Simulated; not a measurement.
# 64-atom supercell of zincblende CuI

What do PBEsol, HSE06 and r²SCAN give for the perfect crystal in this cell, and at what cost?

Method: density functional theory, PAW datasets, plane waves.

## Step 1: The starting cell

64 atoms (32 Cu, 32 I); a = 11.882 Å, b = 11.882 Å, c = 11.882 Å, α = 90.00°, β = 90.00°, γ = 90.00°.

Plan of the steps: (2) PBEsol cell relaxation at the single k point (¼, ¼, ¼), on 1 × NVIDIA H100 80GB HBM3 with 11 threads of AMD EPYC 7R13; (3) HSE06 single point at the Γ point alone, on 1 × NVIDIA H100 80GB HBM3 with 11 threads of AMD EPYC 7R13; (4) r²SCAN single point at the Γ point alone, on 1 × NVIDIA H100 80GB HBM3 with 11 threads of AMD EPYC 7R13.

## Step 2: PBEsol relaxation of the cell and the positions

Contents of in.yaml:

```yaml
crystal:
  lattice:
    - [11.881670, 0.000000, 0.000000]
    - [0.000000, 11.881670, 0.000000]
    - [0.000000, 0.000000, 11.881670]
  atoms:
    - { symbol: Cu, position: [0.000000, 0.000000, 0.000000] }
    - { symbol: Cu, position: [0.000000, 0.000000, 0.500000] }
    - { symbol: Cu, position: [0.000000, 0.500000, 0.000000] }
    - { symbol: Cu, position: [0.000000, 0.500000, 0.500000] }
    - { symbol: Cu, position: [0.500000, 0.000000, 0.000000] }
    - { symbol: Cu, position: [0.500000, 0.000000, 0.500000] }
    - { symbol: Cu, position: [0.500000, 0.500000, 0.000000] }
    - { symbol: Cu, position: [0.500000, 0.500000, 0.500000] }
    - { symbol: Cu, position: [0.250000, 0.250000, 0.000000] }
    - { symbol: Cu, position: [0.250000, 0.250000, 0.500000] }
    - { symbol: Cu, position: [0.250000, 0.750000, 0.000000] }
    - { symbol: Cu, position: [0.250000, 0.750000, 0.500000] }
    - { symbol: Cu, position: [0.750000, 0.250000, 0.000000] }
    - { symbol: Cu, position: [0.750000, 0.250000, 0.500000] }
    - { symbol: Cu, position: [0.750000, 0.750000, 0.000000] }
    - { symbol: Cu, position: [0.750000, 0.750000, 0.500000] }
    - { symbol: Cu, position: [0.250000, 0.000000, 0.250000] }
    - { symbol: Cu, position: [0.250000, 0.000000, 0.750000] }
    - { symbol: Cu, position: [0.250000, 0.500000, 0.250000] }
    - { symbol: Cu, position: [0.250000, 0.500000, 0.750000] }
    - { symbol: Cu, position: [0.750000, 0.000000, 0.250000] }
    - { symbol: Cu, position: [0.750000, 0.000000, 0.750000] }
    - { symbol: Cu, position: [0.750000, 0.500000, 0.250000] }
    - { symbol: Cu, position: [0.750000, 0.500000, 0.750000] }
    - { symbol: Cu, position: [0.000000, 0.250000, 0.250000] }
    - { symbol: Cu, position: [0.000000, 0.250000, 0.750000] }
    - { symbol: Cu, position: [0.000000, 0.750000, 0.250000] }
    - { symbol: Cu, position: [0.000000, 0.750000, 0.750000] }
    - { symbol: Cu, position: [0.500000, 0.250000, 0.250000] }
    - { symbol: Cu, position: [0.500000, 0.250000, 0.750000] }
    - { symbol: Cu, position: [0.500000, 0.750000, 0.250000] }
    - { symbol: Cu, position: [0.500000, 0.750000, 0.750000] }
    - { symbol: I, position: [0.125000, 0.125000, 0.125000] }
    - { symbol: I, position: [0.125000, 0.125000, 0.625000] }
    - { symbol: I, position: [0.125000, 0.625000, 0.125000] }
    - { symbol: I, position: [0.125000, 0.625000, 0.625000] }
    - { symbol: I, position: [0.625000, 0.125000, 0.125000] }
    - { symbol: I, position: [0.625000, 0.125000, 0.625000] }
    - { symbol: I, position: [0.625000, 0.625000, 0.125000] }
    - { symbol: I, position: [0.625000, 0.625000, 0.625000] }
    - { symbol: I, position: [0.375000, 0.375000, 0.125000] }
    - { symbol: I, position: [0.375000, 0.375000, 0.625000] }
    - { symbol: I, position: [0.375000, 0.875000, 0.125000] }
    - { symbol: I, position: [0.375000, 0.875000, 0.625000] }
    - { symbol: I, position: [0.875000, 0.375000, 0.125000] }
    - { symbol: I, position: [0.875000, 0.375000, 0.625000] }
    - { symbol: I, position: [0.875000, 0.875000, 0.125000] }
    - { symbol: I, position: [0.875000, 0.875000, 0.625000] }
    - { symbol: I, position: [0.375000, 0.125000, 0.375000] }
    - { symbol: I, position: [0.375000, 0.125000, 0.875000] }
    - { symbol: I, position: [0.375000, 0.625000, 0.375000] }
    - { symbol: I, position: [0.375000, 0.625000, 0.875000] }
    - { symbol: I, position: [0.875000, 0.125000, 0.375000] }
    - { symbol: I, position: [0.875000, 0.125000, 0.875000] }
    - { symbol: I, position: [0.875000, 0.625000, 0.375000] }
    - { symbol: I, position: [0.875000, 0.625000, 0.875000] }
    - { symbol: I, position: [0.125000, 0.375000, 0.375000] }
    - { symbol: I, position: [0.125000, 0.375000, 0.875000] }
    - { symbol: I, position: [0.125000, 0.875000, 0.375000] }
    - { symbol: I, position: [0.125000, 0.875000, 0.875000] }
    - { symbol: I, position: [0.625000, 0.375000, 0.375000] }
    - { symbol: I, position: [0.625000, 0.375000, 0.875000] }
    - { symbol: I, position: [0.625000, 0.875000, 0.375000] }
    - { symbol: I, position: [0.625000, 0.875000, 0.875000] }
  symmetry: { detect: false }
kpoints:
  mp_grid: { grid: [1, 1, 1], shift: [0.25, 0.25, 0.25] }
hamiltonian:
  xc: pbesol
scf:
  occupations: { method: fermi_dirac, width: 0.01 }
relax:
  f_tol: 0.03
  max_steps: 80
  escape_saddle: false
  adjacent_minimum: "off"
  cell: { fix: [shape] }
output:
  forces: true
  eigenvalues: true
  populations: true
  write_density: true
  write_potential: true
  elf: true
  volumetric_format: npy
```

Command:

```sh
> dft run in.yaml --threads 11 --pin off --max-ram 161500MiB --runs-dir r --events-out ev --progress --plain --backend cuda --devices 0, --max-vram 75GiB
```

Standard output:

```text
Pseudopotentials: kind: paw
Functional definition: PBEsol
  exchange = pbesol_x
  correlation = pbesol_c
Crystal: 64 atoms, lattice volume = 1677.384 Å³
Basis set: ecut = 420 eV, 32795 PW (Γ), exchange–correlation on 160×160×160 points (8 copies of the dense FFT grid, shifted against one another)
Bands: 692, of which v1, the nominal top of the filled ones, is band 576 counted from 1 (575 counted from 0)
Symmetry: 1 space group operations
k-points: 1
Non-local potential: Cu, projectors of the file, l = 0: 3, l = 1: 2, l = 2: 3, l = 3: 1
Non-local potential: I, projectors of the file, l = 0: 2, l = 1: 2, l = 2: 2, l = 3: 2
PAW form: soft (Blöchl's): semilocal exchange-correlation on the pseudo side does not see the compensation charge
PAW frozen core: Cu, regenerated for the run's functional, and the local potential with it (the file was generated under x = pbe(κ = 0.804, μ = 0.2195149727645171), c = pbe(β = 0.06672455060314922))
PAW frozen core: I, regenerated for the run's functional, and the local potential with it (the file was generated under x = pbe(κ = 0.804, μ = 0.2195149727645171), c = pbe(β = 0.06672455060314922))
PAW one-centre angular grid: Cu, 590 points (default); XC on 64 Gauss nodes
PAW one-centre angular grid: I, 590 points (default); XC on 64 Gauss nodes
Initial density: superposition of atomic densities (neutral atoms: chi_scale 0, normalization atom), corrected by the library's trained network
Initial wavefunctions: pseudopotential atomic-orbital guess
Functional: x = pbesol(κ = 0.804, μ = 0.12345679012345678), c = pbesol(β = 0.046)
SCF iter   1: F=—  HF=-448681.446689 eV  |F-HF|=—  |Δ(HF+E_count)|=         —  Δρ=9.14e-3  dr2=8.22e-1  ethr=1.77e-3  ⟨swp⟩=6.0  Hψ=2627  notcnv=0  defer=30
preconditioner: auto → Resta (q_TF=auto, 2.563 Å⁻¹)  ε∞=7.0  [insulator: Δε(μ)=1.954 eV  Ē_g=8.848 eV  σ=0.010 eV  W_gap=1.00  n_scr=460 (ndim 8)  ℏωp=21.8 eV  f_vac=0.159  D(μ)=0.00/eV (n_scr^D=0)  ε∞_Penn≈7.0]
SCF iter   2: F=—  HF=-448681.408434 eV  |F-HF|=—  |Δ(HF+E_count)|=   3.83e-2  Δρ=6.72e-3  dr2=4.57e-1  ethr=7.14e-5  ⟨swp⟩=2.0  Hψ=1380  notcnv=0  defer=108
SCF iter   3: F=—  HF=-448681.270065 eV  |F-HF|=—  |Δ(HF+E_count)|=   1.38e-1  Δρ=1.47e-3  dr2=3.90e-2  ethr=3.96e-5  ⟨swp⟩=2.0  Hψ=826  notcnv=0  defer=108
SCF iter   4: F=—  HF=-448681.271927 eV  |F-HF|=—  |Δ(HF+E_count)|=   1.86e-3  Δρ=3.02e-4  dr2=2.56e-3  ethr=3.38e-6  ⟨swp⟩=2.0  Hψ=880  notcnv=0  defer=108
SCF iter   5: F=—  HF=-448681.258695 eV  |F-HF|=—  |Δ(HF+E_count)|=   1.32e-2  Δρ=1.40e-4  dr2=3.92e-4  ethr=2.22e-7  ⟨swp⟩=2.0  Hψ=877  notcnv=0  defer=108
SCF iter   6: F=—  HF=-448681.258608 eV  |F-HF|=—  |Δ(HF+E_count)|=   8.67e-5  Δρ=3.42e-5  dr2=2.02e-5  ethr=3.40e-8  ⟨swp⟩=2.0  Hψ=872  notcnv=0  defer=108
SCF iter   7: F=—  HF=-448681.264494 eV  |F-HF|=—  |Δ(HF+E_count)|=   5.89e-3  Δρ=5.00e-5  dr2=2.86e-5  ethr=1.75e-9  ⟨swp⟩=2.0  Hψ=1160  notcnv=0  defer=108
SCF iter   8: F=—  HF=-448681.264501 eV  |F-HF|=—  |Δ(HF+E_count)|=   6.80e-6  Δρ=5.38e-5  dr2=3.09e-5  ethr=1.75e-9  ⟨swp⟩=2.0  Hψ=1160  notcnv=0  defer=108
SCF iter   9: F=—  HF=-448681.264497 eV  |F-HF|=—  |Δ(HF+E_count)|=   3.95e-6  Δρ=1.50e-5  dr2=2.52e-6  ethr=1.75e-9  ⟨swp⟩=2.0  Hψ=1160  notcnv=0  defer=108
SCF iter  10: F=—  HF=-448681.264497 eV  |F-HF|=—  |Δ(HF+E_count)|=   3.39e-8  Δρ=3.64e-6  dr2=1.56e-7  ethr=2.19e-10  ⟨swp⟩=2.0  Hψ=1138  notcnv=0  defer=108
SCF iter  11: F=—  HF=-448681.264497 eV  |F-HF|=—  |Δ(HF+E_count)|=   4.90e-8  Δρ=3.52e-6  dr2=1.35e-7  ethr=8.68e-12  ⟨swp⟩=20.0  Hψ=9318  notcnv=0
SCF iter  12: F=-448681.264497 eV  HF=-448681.264497 eV  |F-HF|=1.46e-9  |Δ(HF+E_count)|=   1.73e-8  Δρ=7.44e-7  dr2=9.50e-9  ethr=8.68e-12  ⟨swp⟩=6.0  Hψ=3821  notcnv=0
SCF 1 converged in 12 iterations: F = -448681.264497 eV  dr2 = 9.50e-9
relax step   1: F+E_penalty+E_count = -448681.26449689 eV  Δ(F+E_penalty+E_count) = +0.000e0 eV  max|allowed force component| = 1.828e-2 eV/Å  Δτ_max = 0.0000 Å  P = -0.036 GPa  Ω = 1677.384 Å³  fix = [alpha, beta, gamma, b/a, c/a]  reactions: b/a +0.000, c/a +0.000 GPa; alpha +0.225, beta +0.225, gamma +0.225 GPa/rad  (12 SCF iters, dr2 threshold 1.00e-7 eV, accepted)
Initial density: handed on by an earlier stage of this run
Initial wavefunctions: pseudopotential atomic-orbital guess (no wavefunctions were taken with the density)
iter 1 solved again at ethr=9.12e-8 eV; its pass at ethr=3.10e-3 eV (dr2=1.05e-3 eV) is discarded
SCF iter   1: F=—  HF=-448681.259192 eV  |F-HF|=—  |Δ(HF+E_count)|=         —  Δρ=9.08e-7  dr2=9.80e-9  ethr=9.12e-8  ⟨swp⟩=5.0  Hψ=5047  notcnv=0
eigensolver tolerance schedule: the retry pair's looser diagonalisation over-reported the residual by 107257.89 of it (diagonalisation noise at an unbounded share of the residual, at the tolerance the schedule requests for it); recorded, not acted on — ethr = c·dr2/N_el stays at c = 1.0e-1
[... from here the SCF cycle lines were not kept, up to the last twenty ...]
preconditioner: auto → Resta (q_TF=auto, 2.563 Å⁻¹)  ε∞=7.0  [insulator: Δε(μ)=2.032 eV  Ē_g=8.915 eV  σ=0.010 eV  W_gap=1.00  n_scr=460 (ndim 8)  ℏωp=21.8 eV  f_vac=0.150  D(μ)=0.00/eV (n_scr^D=0)  ε∞_Penn≈7.0]
SCF iter   2: F=—  HF=-448681.264497 eV  |F-HF|=—  |Δ(HF+E_count)|=   5.30e-3  Δρ=1.14e-6  dr2=1.41e-8  ethr=1.00e-12  ⟨swp⟩=4.0  Hψ=1747  notcnv=0
SCF iter   3: F=—  HF=-448681.264497 eV  |F-HF|=—  |Δ(HF+E_count)|=   1.86e-9  Δρ=3.86e-7  dr2=3.60e-9  ethr=1.00e-12  ⟨swp⟩=2.0  Hψ=902  notcnv=0
SCF iter   4: F=—  HF=-448681.264497 eV  |F-HF|=—  |Δ(HF+E_count)|=   1.63e-9  Δρ=2.32e-7  dr2=1.52e-9  ethr=1.00e-12  ⟨swp⟩=1.0  Hψ=692  notcnv=0
SCF iter   5: F=—  HF=-448681.264497 eV  |F-HF|=—  |Δ(HF+E_count)|=   1.63e-9  Δρ=3.02e-7  dr2=8.76e-10  ethr=1.00e-12  ⟨swp⟩=2.0  Hψ=720  notcnv=0
SCF iter   6: F=-448681.264497 eV  HF=-448681.264497 eV  |F-HF|=5.24e-10  |Δ(HF+E_count)|=  5.82e-11  Δρ=2.37e-7  dr2=4.20e-10  ethr=1.00e-12  ⟨swp⟩=8.0  Hψ=3420  notcnv=0
SCF 2 converged in 6 iterations: F = -448681.264497 eV  dr2 = 4.20e-10
relax step   2: F+E_penalty+E_count = -448681.26449689 eV  Δ(F+E_penalty+E_count) = -4.715e-9 eV  max|allowed force component| = 1.827e-2 eV/Å  Δτ_max = 0.0000 Å  P = -0.036 GPa  Ω = 1677.384 Å³  fix = [alpha, beta, gamma, b/a, c/a]  reactions: b/a +0.000, c/a +0.000 GPa; alpha +0.225, beta +0.225, gamma +0.225 GPa/rad  stress off target by 3.65e-2 GPa on what of the cell is left free  SCF on the [...]
SCF converged after 6 iterations
Free energy (F): -448681.264497 eV
Harris-Foulkes:  -448681.264497 eV  (|F-HF|=5.24e-10)
Internal energy: -448681.264497 eV  (E = F + TS)
E sigma→0 (E₀):  -448681.264497 eV
Fermi energy:    9.801527 eV
--- Per-component energies (eV) ---
  E_band       = -27082.490138
  E_kinetic    = 15703.299827
  E_local      = -239257.557983  (includes V_loc(G=0)·N_el)
  E_nonlocal   = 10123.137185
  E_hartree    = 111256.816553
  E_xc         = -6857.553784
  E_vxc        = -7725.179759  (∫ρ·V_xc dr)
  E_paw        = -204003.433829  (= ΣΔE_a)
  E_vpaw       = -28439.825211  (= ΣTr[D̂ρ^β])
  E_aug_tail   = 0.012728  (compensation charges beyond the density's cutoff)
  E_ewald      = -135665.772209
  E_core_change = 19.787016  (= ΣΔE_core)
  E_smearing   = -0.000000  (= −TS)
  E_closure    = 0.000000  (closes the sum)
  Σ components = -448681.264497   (vs F -448681.264497, Δ=0.00e0)
--- Forces (eV/Å), atoms counted from 1 ---
  atom   1  Cu     0.01826961     0.01826969     0.01826971
  atom   2  Cu     0.01826964     0.01826971     0.01826976
  atom   3  Cu     0.01826971     0.01826965     0.01826966
  atom   4  Cu     0.01826955     0.01826964     0.01826969
  atom   5  Cu     0.01826958     0.01826968     0.01826966
  atom   6  Cu     0.01826962     0.01826966     0.01826958
  atom   7  Cu     0.01826962     0.01826976     0.01826970
  atom   8  Cu     0.01826959     0.01826967     0.01826966
  atom   9  Cu     0.01826957     0.01826973     0.01826973
  atom  10  Cu     0.01826959     0.01826968     0.01826962
  atom  11  Cu     0.01826974     0.01826963     0.01826966
  atom  12  Cu     0.01826965     0.01826963     0.01826962
  atom  13  Cu     0.01826965     0.01826963     0.01826961
  atom  14  Cu     0.01826966     0.01826969     0.01826965
  atom  15  Cu     0.01826953     0.01826971     0.01826961
  atom  16  Cu     0.01826962     0.01826962     0.01826973
  atom  17  Cu     0.01826960     0.01826960     0.01826965
  atom  18  Cu     0.01826967     0.01826959     0.01826969
  atom  19  Cu     0.01826958     0.01826965     0.01826963
  atom  20  Cu     0.01826958     0.01826964     0.01826958
  atom  21  Cu     0.01826969     0.01826967     0.01826962
  atom  22  Cu     0.01826960     0.01826971     0.01826964
  atom  23  Cu     0.01826970     0.01826964     0.01826975
  atom  24  Cu     0.01826967     0.01826964     0.01826963
  atom  25  Cu     0.01826957     0.01826963     0.01826961
  atom  26  Cu     0.01826967     0.01826962     0.01826968
  atom  27  Cu     0.01826963     0.01826971     0.01826971
  atom  28  Cu     0.01826967     0.01826973     0.01826969
  atom  29  Cu     0.01826956     0.01826956     0.01826963
  atom  30  Cu     0.01826967     0.01826962     0.01826971
  atom  31  Cu     0.01826969     0.01826966     0.01826965
  atom  32  Cu     0.01826959     0.01826968     0.01826970
  atom  33  I     -0.01826881    -0.01826960    -0.01826993
  atom  34  I     -0.01826984    -0.01826960    -0.01826983
  atom  35  I     -0.01826906    -0.01826965    -0.01826957
  atom  36  I     -0.01826996    -0.01826918    -0.01826955
  atom  37  I     -0.01826894    -0.01826954    -0.01826989
  atom  38  I     -0.01826977    -0.01826963    -0.01826999
  atom  39  I     -0.01826905    -0.01826999    -0.01826975
  atom  40  I     -0.01827006    -0.01826936    -0.01826971
  atom  41  I     -0.01826977    -0.01826908    -0.01826999
  atom  42  I     -0.01826895    -0.01826962    -0.01826980
  atom  43  I     -0.01826974    -0.01826948    -0.01826972
  atom  44  I     -0.01826880    -0.01826937    -0.01826979
  atom  45  I     -0.01827024    -0.01826910    -0.01826993
  atom  46  I     -0.01826918    -0.01826986    -0.01826974
  atom  47  I     -0.01826980    -0.01826961    -0.01826965
  atom  48  I     -0.01826896    -0.01826934    -0.01826964
  atom  49  I     -0.01826940    -0.01827009    -0.01826885
  atom  50  I     -0.01826949    -0.01826904    -0.01826925
  atom  51  I     -0.01826949    -0.01827007    -0.01826937
  atom  52  I     -0.01826906    -0.01826932    -0.01826914
  atom  53  I     -0.01826972    -0.01827011    -0.01826872
  atom  54  I     -0.01826961    -0.01826911    -0.01826942
  atom  55  I     -0.01826970    -0.01826985    -0.01826947
  atom  56  I     -0.01826914    -0.01826899    -0.01826924
  atom  57  I     -0.01826896    -0.01826889    -0.01826918
  atom  58  I     -0.01826951    -0.01826991    -0.01826916
  atom  59  I     -0.01826965    -0.01826901    -0.01826907
  atom  60  I     -0.01826955    -0.01827004    -0.01826944
  atom  61  I     -0.01826914    -0.01826898    -0.01826919
  atom  62  I     -0.01826974    -0.01826972    -0.01826891
  atom  63  I     -0.01826959    -0.01826894    -0.01826902
  atom  64  I     -0.01826948    -0.01826971    -0.01826950
  max |Σ_I F_I| component: 5.88e-6 eV/Å
--- Stress (GPa, compression-positive) ---
       -0.036487      -0.224647      -0.224647
       -0.224647      -0.036487      -0.224647
       -0.224647      -0.224647      -0.036487
  P = ⅓ Tr σ = -0.0365 GPa (-0.365 kbar)
--- Band table (eV) ---
  k-point 0: bands = [... 564 lower levels ..., "8.2135", "8.2369", "8.2369", "8.2369", "8.3356", "8.3356", "8.3356", "8.4357", "8.4357", "8.4357", "8.7823", "8.7823", "10.8138", "11.0928", "11.6411", "11.6411", "11.6411", "11.6769", "11.6769", "11.6769", "11.7886", "11.7886", "11.7886", "11.8205", ... 104 higher levels ...]
--- Relaxed structure (1 steps of the walk, 1 accepted, 1 SCFs on fresh bases) ---
  F+E_penalty+E_count = -448681.26449689 eV   max|allowed force component| = 1.827e-2 eV/Å   (the final SCF, on the basis selected at the relaxed cell)
  cell:  # Å, volume = 1677.3839 Å³
    - [11.88167, 0.0, 0.0]
    - [0.0, 11.88167, 0.0]
    - [0.0, 0.0, 11.88167]
  atoms:
    - { symbol: Cu, position: [0.0, 0.0, 0.0] }
    - { symbol: Cu, position: [0.0, 0.0, 0.5] }
[... 62 atoms left out; the next input holds them all, rounded ...]
--- Löwdin populations: 64 sites ---
  site symbol       q [e]
     0     Cu     18.5486
     1     Cu     18.5486
[... 62 atoms left out ...]
  spilling = 0.005545 (of n_electrons = 1152.000000)
```

Run time: 7.2 s. Hardware: 1 × NVIDIA H100 80GB HBM3 with 11 threads of AMD EPYC 7R13, shared host; peak host memory 1.6 GiB.

Step by step (solves on a freshly chosen basis count as rows, and their energies jump a little):

| accepted step | energy change (eV) | largest force component (eV/Å) | SCF cycles | pressure (GPa) |
| --- | --- | --- | --- | --- |
| 1 | 0.000 | 0.018 | 12 | -0.04 |
| 2 | 0.000 | 0.018 | 6 | -0.04 |

|  | before | after | change |
| --- | --- | --- | --- |
| a (Å) | 11.882 | 11.882 | +0.00 % |
| b (Å) | 11.882 | 11.882 | +0.00 % |
| c (Å) | 11.882 | 11.882 | +0.00 % |
| volume (Å³/atom) | 26.209 | 26.209 | +0.00 % |

Bond lengths by pair after relaxation (within a distance cut, which drops stretched bonds):

| pair | count | mean (Å) | spread (Å) | least | most |
| --- | --- | --- | --- | --- | --- |
| Cu–I | 128 | 2.572 | 0.000 | 2.572 | 2.572 |

At the single k point (¼, ¼, ¼) the filled levels end at 8.782 eV and the empty ones begin at 10.814 eV, a spacing of 2.03 eV.

Density in a lattice plane of the grid's cell (edges 11.88 and 11.88 Å, at 0.000 of the third edge), which holds Cu.

Ten even steps from ' ' (0.02 e/Å³) to '@' (70.31 e/Å³):
```
                                                
                                                
                                                
                                                
          ..@@..                  ..@@..        
                                                
                                                
                                                
                                                
@@..                  ..@@..                  ..
                                                
                                                
                                                
                                                
          ..@@..                  ..@@..        
                                                
                                                
                                                
                                                
@@..                  ..@@..                  ..
```
Columns run along the first of these edges and rows up along the second, over one cell in 24 and 20 even steps from the bottom left corner. Atoms in the plane (fractional): Cu at (0.00, 0.00), Cu at (0.00, 0.50), Cu at (0.50, 0.00), Cu at (0.50, 0.50), Cu at (0.25, 0.25), Cu at (0.25, 0.75), Cu at (0.75, 0.25), Cu at (0.75, 0.75).

ELF in the same plane.

Ten even steps from '0' (0.01) to '9' (0.93):
```
211210001211211210001211
124541014541124541014541
014542124541014542124541
001211211210001211211210
000114941100000114941100
001211211210001211211210
014541124541014541124541
124541014542124541014542
211210001211211210001211
941100000114941100000114
211210001211211210001211
124541014541124541014541
014542124541014542124541
001211211210001211211210
000114941100000114941100
001211211210001211211210
014541124541014541124541
124541014542124541014542
211210001211211210001211
941100000114941100000114
```
Columns run along the first of these edges and rows up along the second, over one cell in 24 and 20 even steps from the bottom left corner. Atoms in the plane (fractional): Cu at (0.00, 0.00), Cu at (0.00, 0.50), Cu at (0.50, 0.00), Cu at (0.50, 0.50), Cu at (0.25, 0.25), Cu at (0.25, 0.75), Cu at (0.75, 0.25), Cu at (0.75, 0.75).

Both are smooth fields of the valence electrons: close to the nuclei they are not physical.

The highest ELF values outside the cores: 0.68 beside I, off the lines to its neighbours, 1.2 Å from I; 0.68 on the I–Cu line, 1.2 Å from I.

(Continued in part 2 of 3.)
